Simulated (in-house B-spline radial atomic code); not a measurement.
# Ts¹⁰⁺: binding energies from hole states

How much more does a second hole in Ts¹⁰⁺ cost because of the first?

The numbers are computed with in-house B-spline radial atomic code version 1 (Dirac-Hartree-Fock, average of configuration, Fermi nucleus, basis-set limit), except any that are marked as measured or tabulated.

**1. The atom as given**

```
element       : tennessine (Z = 117)
charge        : +10
electrons     : 107
configuration : [Rn] 5f14 6d5 7s2
Hamiltonian   : Dirac-Coulomb
nucleus       : Fermi, rms radius 6.129 fm
```

Outer shells as boxes (Hund's rule):

[Rn] 5f14 6d5 7s2
```
[Rn] core
5f [↑↓][↑↓][↑↓][↑↓][↑↓][↑↓][↑↓]
6d [↑ ][↑ ][↑ ][↑ ][↑ ]
7s [↑↓]
```

The boxes draw the filling by Hund's rule, which heavy ions in jj coupling don't follow; these runs average over all states of the configuration.

The configuration is taken from the isoelectronic series, and need not be the lowest at this charge.

Input settings:

```ini
Z = 117
electrons = 107.0
configuration = [Rn] 5f14 6d5 7s2
hamiltonian = dirac
method = hf
spin_polarised = False
nucleus = fermi
rms_radius = 6.128898200322215
mass_number = 294
atomic_mass = 294.21084
speed_of_light = 137.035999084
```

From the earlier run of the reference: total energy -53465.230977 hartree. Levels, eight at most:

```tsv
orbital	occupation	energy (eV)	<r> (bohr)
6s1/2	2	-372.41	0.8195
6p1/2	2	-319.80	0.8581
5f5/2	6	-308.92	0.6145
5f7/2	8	-299.47	0.6280
6p3/2	4	-243.55	1.043
6d3/2	2	-177.53	1.183
6d5/2	3	-169.98	1.237
7s1/2	2	-149.41	1.585
```

Single holes known from earlier runs (ΔSCF): 1s 217377.2 eV, 2s 45506.2 eV, 2p1/2 44466.7 eV, 3p1/2 12004.8 eV, 3d3/2 7716.27 eV, 4p3/2 2562.26 eV, 4d5/2 1986.12 eV, 4f5/2 1433.37 eV, 5s 1177.05 eV, 6d 172.25 eV.

**2. The 4f5/2 and 5s holes**

In configurations, a minus sign after the shell means j = l − 1/2 and a plus sign j = l + 1/2; the count of electrons follows.

Changes to the settings of step 1:

```diff
@@ -1,4 +1,4 @@
 Z = 117
-electrons = 107.0
-configuration = [Rn] 5f14 6d5 7s2
+electrons = 105.0
+configuration = 1s2 2s2 2p6 3s2 3p6 3d10 4s2 4p6 4d10 4f-5 4f+8 5s1 5p6 5d10 5f14 6s2 6p6 6d5 7s2
 hamiltonian = dirac
```

Results of the run (chosen fields of its result record, rounded):

```text
{
  "status": "converged",
  "scf [iteration, energy, orbital gradient]": [
    [1, -53285.2863355, 4.95],
    [2, -53350.1210798, 1.66],
    [3, -53366.3648555, 0.35],
    [4, -53367.5220138, 0.103],
    [5, -53367.6214724, 0.0417],
    [6, -53367.6352597, 0.0173],
    [7, -53367.6371184, 0.000608],
    [8, -53367.6371202, 6.42e-05],
    [9, -53367.6371203, 1.42e-06],
    [10, -53367.6371203, 1.2e-07]
  ],
  "energy [hartree]": {"total": -53367.6371203, "kinetic": 80470.1292168, "nuclear": -150851.693707, "coulomb": 17732.7684225, "exact_exchange": -718.841052092},
  "breit [hartree]": {"gaunt": 105.8498, "retardation": -10.50737, "frequency_dependence": -3.089206},
  "qed [hartree]": {"uehling": -43.61548, "wichmann_kroll": 2.809885},
  "recoil [hartree]": 0.0442635,
  "orbitals [hartree, bohr; first row names the columns]": [
    ["name", "occ", "eps", "<r>"],
    ["1s1/2", 2.0, -7998.1555, 0.0089872],
    ["2s1/2", 2.0, -1679.7803, 0.036796],
    ["2p1/2", 2.0, -1641.9618, 0.028064],
    ["2p3/2", 4.0, -1126.2716, 0.042392],
    ["3s1/2", 2.0, -466.91782, 0.098364],
    ["3p1/2", 2.0, -447.47337, 0.090388],
    ["3p3/2", 4.0, -320.99481, 0.11583],
    ["3d3/2", 4.0, -289.68541, 0.098557],
    ["3d5/2", 6.0, -269.63134, 0.10531],
    ["4s1/2", 2.0, -145.61952, 0.21108],
    ["4p1/2", 2.0, -135.7616, 0.20584],
    ["4p3/2", 4.0, -98.707175, 0.25036],
    ["4d3/2", 4.0, -83.103459, 0.24139],
    ["4d5/2", 6.0, -77.547419, 0.25279],
    ["4f5/2", 5.0, -57.414122, 0.23286],
    ["4f7/2", 8.0, -55.789601, 0.23657],
    ["5s1/2", 1.0, -46.771748, 0.41501],
    ["5p1/2", 2.0, -41.869682, 0.41797],
    ["5p3/2", 4.0, -30.793575, 0.50082],
    ["5d3/2", 4.0, -23.943232, 0.52178],
    ["5d5/2", 6.0, -22.382041, 0.54448],
    ["5f5/2", 6.0, -13.876074, 0.59168],
    ["5f7/2", 8.0, -13.523566, 0.60462],
    ["6s1/2", 2.0, -15.761574, 0.79921],
    ["6p1/2", 2.0, -13.787881, 0.83381],
    ["6p3/2", 4.0, -10.746501, 1.0043],
    ["6d3/2", 2.0, -8.1830919, 1.1205],
    ["6d5/2", 3.0, -7.8597219, 1.1683],
    ["7s1/2", 2.0, -6.8171092, 1.4996]
  ],
  "sum_r [bohr^k]": {"-1": 1290.758, "1": 42.58225, "2": 32.75456},
  "energy_minus_base [hartree]": 97.5938563
}
```

Run time: 1.8 s. Hardware: 1 thread, shared host.

energy_minus_base is the energy less that of the reference run.

**3. The 4d5/2 and 6d holes**

Input settings:

```ini
Z = 117
electrons = 105.0
configuration = 1s2 2s2 2p6 3s2 3p6 3d10 4s2 4p6 4d-4 4d+5 4f14 5s2 5p6 5d10 5f14 6s2 6p6 6d4 7s2
hamiltonian = dirac
method = hf
spin_polarised = False
nucleus = fermi
rms_radius = 6.128898200322215
mass_number = 294
atomic_mass = 294.21084
speed_of_light = 137.035999084
```

Result record:

```text
{
  "status": "converged",
  "scf [iteration, energy, orbital gradient]": [
    [1, -53311.0792215, 4.96],
    [2, -53370.0707272, 1.27],
    [3, -53384.0174555, 0.297],
    [4, -53385.0037617, 0.0974],
    [5, -53385.0923921, 0.0328],
    [6, -53385.1036782, 0.0147],
    [7, -53385.1053896, 0.000457],
    [8, -53385.1053911, 5.87e-05],
    [9, -53385.1053911, 1.23e-06],
    [10, -53385.1053911, 1e-07]
  ],
  "energy [hartree]": {"total": -53385.1053911, "kinetic": 80532.5358278, "nuclear": -151007.62199, "coulomb": 17812.026275, "exact_exchange": -722.045503545},
  "breit [hartree]": {"gaunt": 105.8762, "retardation": -10.49997, "frequency_dependence": -3.081079},
  "qed [hartree]": {"uehling": -43.6847, "wichmann_kroll": 2.813824},
  "recoil [hartree]": 0.04430004,
  "orbitals [hartree, bohr; first row names the columns]": [
    ["name", "occ", "eps", "<r>"],
    ["1s1/2", 2.0, -7997.2522, 0.0089872],
    ["2s1/2", 2.0, -1678.9642, 0.036793],
    ["2p1/2", 2.0, -1641.1409, 0.028063],
    ["2p3/2", 4.0, -1125.376, 0.042387],
    ["3s1/2", 2.0, -465.85683, 0.098345],
    ["3p1/2", 2.0, -446.44878, 0.090381],
    ["3p3/2", 4.0, -319.86514, 0.11582],
    ["3d3/2", 4.0, -288.72498, 0.098572],
    ["3d5/2", 6.0, -268.4559, 0.10539],
    ["4s1/2", 2.0, -144.61444, 0.21101],
    ["4p1/2", 2.0, -134.84688, 0.20597],
    ["4p3/2", 4.0, -97.624924, 0.25082],
    ["4d3/2", 4.0, -82.33099, 0.24169],
    ["4d5/2", 5.0, -76.595311, 0.25427],
    ["4f5/2", 6.0, -56.468625, 0.23191],
    ["4f7/2", 8.0, -54.666068, 0.23718],
    ["5s1/2", 2.0, -46.012733, 0.41472],
    ["5p1/2", 2.0, -41.382933, 0.41918],
    ["5p3/2", 4.0, -30.344053, 0.5026],
    ["5d3/2", 4.0, -23.447876, 0.52489],
    ["5d5/2", 6.0, -21.87082, 0.54749],
    ["5f5/2", 6.0, -13.429182, 0.60033],
    ["5f7/2", 8.0, -13.058023, 0.61334],
    ["6s1/2", 2.0, -15.49423, 0.8061],
    ["6p1/2", 2.0, -13.513091, 0.84107],
    ["6p3/2", 4.0, -10.546161, 1.0145],
    ["6d3/2", 1.6, -8.0445172, 1.1354],
    ["6d5/2", 2.4, -7.7286764, 1.1844],
    ["7s1/2", 2.0, -6.7464906, 1.5135]
  ],
  "sum_r [bohr^k]": {"-1": 1292.094, "1": 42.15866, "2": 32.07739},
  "energy_minus_base [hartree]": 80.1255854
}
```

Run time: 1.7 s. Hardware: 1 thread, shared host.

**4. The 1s and 4p3/2 holes**

Input settings:

```ini
Z = 117
electrons = 105.0
configuration = 1s1 2s2 2p6 3s2 3p6 3d10 4s2 4p-2 4p+3 4d10 4f14 5s2 5p6 5d10 5f14 6s2 6p6 6d5 7s2
hamiltonian = dirac
method = hf
spin_polarised = False
nucleus = fermi
rms_radius = 6.128898200322215
mass_number = 294
atomic_mass = 294.21084
speed_of_light = 137.035999084
```

Result record:

```text
{
  "status": "converged",
  "scf [iteration, energy, orbital gradient]": [
    [1, -45298.4225934, 2.88],
    [2, -45357.4607652, 1.35],
    [3, -45377.7713438, 0.336],
    [4, -45379.0788796, 0.105],
    [5, -45379.1717329, 0.0379],
    [6, -45379.1886829, 0.0148],
    [7, -45379.1900566, 0.000341],
    [8, -45379.1900574, 5.42e-05],
    [9, -45379.1900575, 2.17e-06],
    [10, -45379.1900575, 2.3e-07]
  ],
  "energy [hartree]": {"total": -45379.1900575, "kinetic": 66232.8439222, "nuclear": -128143.449554, "coulomb": 17136.7487813, "exact_exchange": -605.333207401},
  "breit [hartree]": {"gaunt": 58.14189, "retardation": -7.385311, "frequency_dependence": -1.690582},
  "qed [hartree]": {"uehling": -28.35158, "wichmann_kroll": 1.823106},
  "recoil [hartree]": 0.04316291,
  "orbitals [hartree, bohr; first row names the columns]": [
    ["name", "occ", "eps", "<r>"],
    ["1s1/2", 1.0, -8097.4241, 0.0089744],
    ["2s1/2", 2.0, -1707.0879, 0.03648],
    ["2p1/2", 2.0, -1681.3367, 0.027644],
    ["2p3/2", 4.0, -1147.421, 0.041998],
    ["3s1/2", 2.0, -475.23961, 0.097451],
    ["3p1/2", 2.0, -458.31345, 0.089164],
    ["3p3/2", 4.0, -327.12946, 0.11473],
    ["3d3/2", 4.0, -295.91059, 0.097437],
    ["3d5/2", 6.0, -274.86636, 0.10421],
    ["4s1/2", 2.0, -147.88634, 0.20878],
    ["4p1/2", 2.0, -138.87502, 0.2031],
    ["4p3/2", 3.0, -100.41969, 0.24871],
    ["4d3/2", 4.0, -84.778992, 0.23856],
    ["4d5/2", 6.0, -78.670618, 0.25022],
    ["4f5/2", 6.0, -58.379821, 0.22879],
    ["4f7/2", 8.0, -56.565213, 0.23411],
    ["5s1/2", 2.0, -47.270243, 0.40978],
    ["5p1/2", 2.0, -42.797534, 0.41262],
    ["5p3/2", 4.0, -31.243489, 0.49485],
    ["5d3/2", 4.0, -24.2492, 0.51618],
    ["5d5/2", 6.0, -22.600809, 0.53946],
    ["5f5/2", 6.0, -13.946241, 0.58803],
    ["5f7/2", 8.0, -13.553178, 0.60072],
    ["6s1/2", 2.0, -15.898649, 0.7944],
    ["6p1/2", 2.0, -13.944369, 0.82566],
    ["6p3/2", 4.0, -10.819646, 0.99771],
    ["6d3/2", 2.0, -8.2297517, 1.1133],
    ["6d5/2", 3.0, -7.893823, 1.1623],
    ["7s1/2", 2.0, -6.8554921, 1.4917]
  ],
  "sum_r [bohr^k]": {"-1": 1096.175, "1": 42.61071, "2": 32.45868},
  "energy_minus_base [hartree]": 8086.04092
}
```

It took 1.8 s on 1 thread, shared host.

**5. The 3p1/2 and 3d3/2 holes**

Input settings:

```ini
Z = 117
electrons = 105.0
configuration = 1s2 2s2 2p6 3s2 3p-1 3p+4 3d-3 3d+6 4s2 4p6 4d10 4f14 5s2 5p6 5d10 5f14 6s2 6p6 6d5 7s2
hamiltonian = dirac
method = hf
spin_polarised = False
nucleus = fermi
rms_radius = 6.128898200322215
mass_number = 294
atomic_mass = 294.21084
speed_of_light = 137.035999084
```

Result record:

```text
{
  "status": "converged",
  "scf [iteration, energy, orbital gradient]": [
    [1, -52649.8294371, 5.49],
    [2, -52712.7996698, 1.37],
    [3, -52733.7354689, 0.339],
    [4, -52735.0794951, 0.105],
    [5, -52735.1741744, 0.0386],
    [6, -52735.1910994, 0.0139],
    [7, -52735.1930454, 0.000544],
    [8, -52735.1930477, 6.09e-05],
    [9, -52735.1930478, 1.15e-06]
  ],
  "energy [hartree]": {"total": -52735.1930478, "kinetic": 79337.8524425, "nuclear": -148792.365432, "coulomb": 17416.1244409, "exact_exchange": -696.804498755},
  "breit [hartree]": {"gaunt": 102.6092, "retardation": -10.20491, "frequency_dependence": -3.179559},
  "qed [hartree]": {"uehling": -43.44008, "wichmann_kroll": 2.794172},
  "recoil [hartree]": 0.04604588,
  "orbitals [hartree, bohr; first row names the columns]": [
    ["name", "occ", "eps", "<r>"],
    ["1s1/2", 2.0, -8013.986, 0.0089851],
    ["2s1/2", 2.0, -1691.9174, 0.036751],
    ["2p1/2", 2.0, -1653.9385, 0.028053],
    ["2p3/2", 4.0, -1137.8975, 0.042316],
    ["3s1/2", 2.0, -473.24713, 0.097916],
    ["3p1/2", 1.0, -454.88361, 0.090182],
    ["3p3/2", 4.0, -326.78576, 0.11504],
    ["3d3/2", 3.0, -296.21816, 0.098202],
    ["3d5/2", 6.0, -276.37196, 0.10433],
    ["4s1/2", 2.0, -147.9556, 0.20914],
    ["4p1/2", 2.0, -138.0744, 0.20381],
    ["4p3/2", 4.0, -100.34478, 0.24802],
    ["4d3/2", 4.0, -84.965251, 0.23796],
    ["4d5/2", 6.0, -79.203321, 0.24952],
    ["4f5/2", 6.0, -59.062653, 0.22728],
    ["4f7/2", 8.0, -57.440498, 0.23207],
    ["5s1/2", 2.0, -47.14005, 0.41026],
    ["5p1/2", 2.0, -42.463355, 0.41427],
    ["5p3/2", 4.0, -31.186386, 0.49598],
    ["5d3/2", 4.0, -24.232289, 0.51615],
    ["5d5/2", 6.0, -22.648666, 0.53861],
    ["5f5/2", 6.0, -14.027392, 0.58551],
    ["5f7/2", 8.0, -13.670382, 0.59693],
    ["6s1/2", 2.0, -15.850113, 0.79614],
    ["6p1/2", 2.0, -13.846086, 0.82989],
    ["6p3/2", 4.0, -10.804237, 0.99906],
    ["6d3/2", 2.0, -8.2293284, 1.1136],
    ["6d5/2", 3.0, -7.906071, 1.1609],
    ["7s1/2", 2.0, -6.8425422, 1.4941]
  ],
  "sum_r [bohr^k]": {"-1": 1273.154, "1": 42.63515, "2": 32.4694},
  "energy_minus_base [hartree]": 730.037929
}
```

It took 1.7 s on 1 thread, shared host.

**6. The 2s and 4f5/2 holes**

Input settings:

```ini
Z = 117
electrons = 105.0
configuration = 1s2 2s1 2p6 3s2 3p6 3d10 4s2 4p6 4d10 4f-5 4f+8 5s2 5p6 5d10 5f14 6s2 6p6 6d5 7s2
hamiltonian = dirac
method = hf
spin_polarised = False
nucleus = fermi
rms_radius = 6.128898200322215
mass_number = 294
atomic_mass = 294.21084
speed_of_light = 137.035999084
```

Result record:

```text
{
  "status": "converged",
  "scf [iteration, energy, orbital gradient]": [
    [1, -51654.5811542, 5.35],
    [2, -51716.031057, 1.35],
    [3, -51736.0188554, 0.336],
    [4, -51737.3258428, 0.105],
    [5, -51737.4204543, 0.0385],
    [6, -51737.4369757, 0.0125],
    [7, -51737.4387539, 0.000518],
    [8, -51737.438756, 5.87e-05],
    [9, -51737.4387561, 1.35e-06],
    [10, -51737.4387561, 1.32e-07]
  ],
  "energy [hartree]": {"total": -51737.4387561, "kinetic": 76943.340699, "nuclear": -145380.657359, "coulomb": 17380.1121756, "exact_exchange": -680.23427206},
  "breit [hartree]": {"gaunt": 99.04708, "retardation": -9.780774, "frequency_dependence": -3.2088},
  "qed [hartree]": {"uehling": -40.54836, "wichmann_kroll": 2.630858},
  "recoil [hartree]": 0.04224957,
  "orbitals [hartree, bohr; first row names the columns]": [
    ["name", "occ", "eps", "<r>"],
    ["1s1/2", 2.0, -8024.8179, 0.0089869],
    ["2s1/2", 1.0, -1697.488, 0.036774],
    ["2p1/2", 2.0, -1660.298, 0.027941],
    ["2p3/2", 4.0, -1139.743, 0.042215],
    ["3s1/2", 2.0, -472.83204, 0.097781],
    ["3p1/2", 2.0, -454.76616, 0.08972],
    ["3p3/2", 4.0, -326.12516, 0.11498],
    ["3d3/2", 4.0, -295.72259, 0.097576],
    ["3d5/2", 6.0, -275.01238, 0.10433],
    ["4s1/2", 2.0, -147.58031, 0.20942],
    ["4p1/2", 2.0, -138.00546, 0.204],
    ["4p3/2", 4.0, -100.1948, 0.24831],
    ["4d3/2", 4.0, -84.690467, 0.23871],
    ["4d5/2", 6.0, -78.937913, 0.25012],
    ["4f5/2", 5.0, -58.586214, 0.22983],
    ["4f7/2", 8.0, -56.880124, 0.23363],
    ["5s1/2", 2.0, -47.112512, 0.41059],
    ["5p1/2", 2.0, -42.528808, 0.41417],
    ["5p3/2", 4.0, -31.194954, 0.49616],
    ["5d3/2", 4.0, -24.237315, 0.51642],
    ["5d5/2", 6.0, -22.624416, 0.53927],
    ["5f5/2", 6.0, -13.968037, 0.58629],
    ["5f7/2", 8.0, -13.60124, 0.59944],
    ["6s1/2", 2.0, -15.850321, 0.79628],
    ["6p1/2", 2.0, -13.871794, 0.82895],
    ["6p3/2", 4.0, -10.807436, 0.99892],
    ["6d3/2", 2.0, -8.2305677, 1.1135],
    ["6d5/2", 3.0, -7.9003282, 1.1617],
    ["7s1/2", 2.0, -6.8412404, 1.4945]
  ],
  "sum_r [bohr^k]": {"-1": 1243.887, "1": 42.62059, "2": 32.49881},
  "energy_minus_base [hartree]": 1727.79222
}
```

Run time: 1.8 s. Hardware: 1 thread, shared host.

Radial density 4πr²n(r) and radial functions P(r) = rR(r):

```tsv
r (bohr)	4πr²n	2s1/2	4f7/2	6d5/2
0.00124	110.7	2.6165	0.0000	0.0001
0.00192	152.8	2.9310	0.0000	0.0002
0.00298	193.1	3.0170	0.0000	0.0006
0.00462	215.4	2.6387	0.0001	0.0019
0.00717	207.2	1.5094	0.0004	0.0062
0.0111	184.2	-0.5089	0.0020	0.0188
0.0173	191.5	-3.0858	0.0096	0.0532
0.0268	216.3	-4.8959	0.0414	0.1295
0.0416	191.1	-4.5277	0.1579	0.2540
0.0645	219.7	-2.3201	0.4988	0.3322
0.100	228.4	-0.5350	1.2103	0.1260
0.155	178.5	-0.0386	2.0334	-0.3487
0.241	162.8	0.0016	2.0618	-0.2705
0.374	84.88	-0.0006	1.0431	0.5348
0.581	70.59	-0.0002	0.2035	0.2466
0.902	28.29	0.0003	0.0111	-0.9584
1.40	8.774	-0.0001	0.0001	-0.9108
2.17	0.7280	-0.0001	0.0000	-0.2075
3.37	0.002979	0.0000	0.0000	-0.0080
5.23	8.325e-08	0.0000	0.0000	0.0000
```

On the record's full grid the radial density has clear maxima near r = 0.0046, 0.027, 0.080, 0.19 bohr.

**7. The 2p1/2 and 4p3/2 holes**

Input settings:

```ini
Z = 117
electrons = 105.0
configuration = 1s2 2s2 2p-1 2p+4 3s2 3p6 3d10 4s2 4p-2 4p+3 4d10 4f14 5s2 5p6 5d10 5f14 6s2 6p6 6d5 7s2
hamiltonian = dirac
method = hf
spin_polarised = False
nucleus = fermi
rms_radius = 6.128898200322215
mass_number = 294
atomic_mass = 294.21084
speed_of_light = 137.035999084
```

Result record:

```text
{
  "status": "converged",
  "scf [iteration, energy, orbital gradient]": [
    [1, -51652.0558281, 6.25],
    [2, -51712.3384269, 1.34],
    [3, -51732.3222605, 0.335],
    [4, -51733.6209676, 0.105],
    [5, -51733.7151104, 0.0378],
    [6, -51733.7314935, 0.0161],
    [7, -51733.7332492, 0.000537],
    [8, -51733.7332508, 6.61e-05],
    [9, -51733.7332508, 1.44e-06],
    [10, -51733.7332508, 1.22e-07]
  ],
  "energy [hartree]": {"total": -51733.7332508, "kinetic": 76822.3925267, "nuclear": -145210.37871, "coulomb": 17334.0210214, "exact_exchange": -679.768089351},
  "breit [hartree]": {"gaunt": 94.40793, "retardation": -9.610846, "frequency_dependence": -3.19847},
  "qed [hartree]": {"uehling": -42.70876, "wichmann_kroll": 2.734699},
  "recoil [hartree]": 0.04993232,
  "orbitals [hartree, bohr; first row names the columns]": [
    ["name", "occ", "eps", "<r>"],
    ["1s1/2", 2.0, -8037.3677, 0.0089767],
    ["2s1/2", 2.0, -1698.4789, 0.036642],
    ["2p1/2", 1.0, -1667.7223, 0.028025],
    ["2p3/2", 4.0, -1143.4692, 0.04213],
    ["3s1/2", 2.0, -473.61674, 0.097701],
    ["3p1/2", 2.0, -454.61689, 0.089608],
    ["3p3/2", 4.0, -326.36063, 0.11494],
    ["3d3/2", 4.0, -295.64462, 0.097574],
    ["3d5/2", 6.0, -274.94293, 0.10424],
    ["4s1/2", 2.0, -147.44384, 0.2092],
    ["4p1/2", 2.0, -137.90026, 0.20399],
    ["4p3/2", 3.0, -100.21691, 0.24906],
    ["4d3/2", 4.0, -84.711925, 0.23876],
    ["4d5/2", 6.0, -78.704182, 0.25023],
    ["4f5/2", 6.0, -58.459548, 0.22868],
    ["4f7/2", 8.0, -56.643809, 0.23399],
    ["5s1/2", 2.0, -47.142596, 0.4105],
    ["5p1/2", 2.0, -42.519545, 0.41427],
    ["5p3/2", 4.0, -31.191352, 0.49543],
    ["5d3/2", 4.0, -24.23779, 0.51646],
    ["5d5/2", 6.0, -22.616506, 0.53937],
    ["5f5/2", 6.0, -13.970507, 0.58755],
    ["5f7/2", 8.0, -13.576871, 0.60021],
    ["6s1/2", 2.0, -15.863465, 0.7958],
    ["6p1/2", 2.0, -13.869254, 0.82906],
    ["6p3/2", 4.0, -10.808246, 0.99874],
    ["6d3/2", 2.0, -8.2296847, 1.1136],
    ["6d5/2", 3.0, -7.898847, 1.1619],
    ["7s1/2", 2.0, -6.8452409, 1.4937]
  ],
  "sum_r [bohr^k]": {"-1": 1242.521, "1": 42.61701, "2": 32.49554},
  "energy_minus_base [hartree]": 1731.49773
}
```

Wall time 1.8 s (1 thread, shared host).

**8. Results**

| two holes | ΔSCF (eV) | less the two single holes (eV) |
| --- | --- | --- |
| 4f5/2 and 5s | 2655.66 | 45.25 |
| 4d5/2 and 6d | 2180.33 | 21.96 |
| 1s and 4p3/2 | 220032.4 | 92.90 |
| 3p1/2 and 3d3/2 | 19865.3 | 144.30 |
| 2s and 4f5/2 | 47015.6 | 76.09 |
| 2p1/2 and 4p3/2 | 47116.5 | 87.49 |

Two holes cost more than the sum of each, because the second electron leaves a more charged ion. The excess runs from 22.0 eV (4d5/2 and 6d) to 144.3 eV (3p1/2 and 3d3/2); it tends to be largest where both holes are compact. Two partly filled shells share a symmetry and can mix in the average, which may lower the energy, in these hole states: 4d5/2 and 6d; 3p1/2 and 3d3/2; 3d3/2; 4d5/2. Values are for the free ion, measured from the vacuum level.
